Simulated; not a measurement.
**S: what a guessed cell relaxes into**

The task: take a trial cell of S to zero force and stress.

Method: DFT PBE, scalar-relativistic, plane waves, PAW.

2 further runs of the same task are left out: 1 that didn't finish, 1 set aside as unsound or not needed.

**1. The structure to begin with**

It takes space group P-62m (No. 189, hexagonal). Conventional cell: a = 5.877 Å, b = 5.877 Å, c = 14.000 Å, α = 90.00°, β = 90.00°, γ = 120.00°. Around S (site symmetry -6) lie 3 S at 1.96 Å. S (site symmetry m2m) has 2 S at 1.96 Å as nearest neighbours.

Structure file:

```cif
data_structure
_symmetry_space_group_name_H-M 'P-62m'
_symmetry_Int_Tables_number 189
_cell_length_a 5.8772
_cell_length_b 5.8772
_cell_length_c 14.0000
_cell_angle_alpha 90.000
_cell_angle_beta 90.000
_cell_angle_gamma 120.000
_cell_volume 418.79
loop_
_atom_site_label
_atom_site_type_symbol
_atom_site_symmetry_multiplicity
_atom_site_Wyckoff_symbol
_atom_site_fract_x
_atom_site_fract_y
_atom_site_fract_z
_atom_site_occupancy
S1 S 2 d 0.66667 0.33333 0.50000 1
S2 S 3 g 0.66667 0.00000 0.50000 1
```

Recipe of the guess: ordered sheet modelled on a layer of C (1 of 6 S left empty). The dimensions are guesses.

Only a and b are periodic; c spans vacuum, so the box's volume, pressure and space group aren't properties of the sheet.

**2. Probe: one point on a coarse mesh**

File input.yaml:

```yaml
crystal:
  lattice:
    - [5.08977414, -2.9385825, 0.0]
    - [0.0, 5.877165, 0.0]
    - [0.0, 0.0, 14.0]
  atoms:
    - { symbol: S, position: [0.0, 0.66666667, 0.5] }
    - { symbol: S, position: [0.66666667, 0.0, 0.5] }
    - { symbol: S, position: [0.0, 0.33333333, 0.5] }
    - { symbol: S, position: [0.66666667, 0.66666667, 0.5] }
    - { symbol: S, position: [0.33333333, 0.0, 0.5] }
  periodic: [true, true, false]
basis:
  ecutwfc: 420
kpoints:
  mp_grid: { grid: [3, 3, 1] }
hamiltonian:
  xc: pbe
scf:
  occupations: { method: gaussian, width: 0.1 }
  lower_state_search: "off"
output:
  forces: true
  stress: true
  eigenvalues: true
```

Command:

```bash
$ dft run input.yaml --threads 1 --pin off --max-ram 2048MiB --backend cpu --events-out ev --progress --plain --runs-dir out
```

Log (excerpt; [...] marks lines left out):

```text
[...]
SCF converged after 7 iterations
Free energy (F): -4503.961188 eV
[...]
E sigma→0 (E₀):  -4503.947820 eV
Entropy (-TS):   -0.026737 eV (-5.347 meV/atom)
Fermi energy:    -4.722838 eV
[...]
--- Forces (eV/Å), atoms counted from 1 ---
  atom   1  S      0.00000000     0.00000000     0.00000000
  atom   2  S      0.00000000     0.00000000     0.00000000
  atom   3  S      3.07841059    -1.77732118     0.00000000
  atom   4  S     -3.07841059    -1.77732118     0.00000000
  atom   5  S      0.00000000     3.55464236     0.00000000
[...]
--- 2D stress c σ (N/m, compression-positive) ---
       13.627619      -0.000000       0.000000
       -0.000000      13.627619       0.000000
        0.000000       0.000000       0.000000
  P = ½ c Tr σ = 13.6276 N/m
--- Band table (eV) ---
  k-point 0: bands = ["-23.5559", "-20.6987", "-19.5069", "-19.5069", "-13.9011", "-13.9011", "-12.7918", "-10.9939", "-8.6340", "-8.6340", "-8.2279", "-7.3192", "-7.3192", "-5.1303", "-4.1177", "-4.1177", "-3.2986", "-1.8729 (-1.8729°)", "-1.3421", "-0.2081"]
[...]
  ° read free of the cell's end (the report's vacuum.weakly_bound_levels)
```

Run time: 2.7 s. Hardware: 1 thread of Intel Xeon 6975P-C (Granite Rapids), shared host; peak memory 0.58 GiB.

The probe gives largest force 3.55 eV/Å, gap on this mesh none (metal). A guess like this is first relaxed loosely on the coarse mesh.

[end of part 1 of 3]
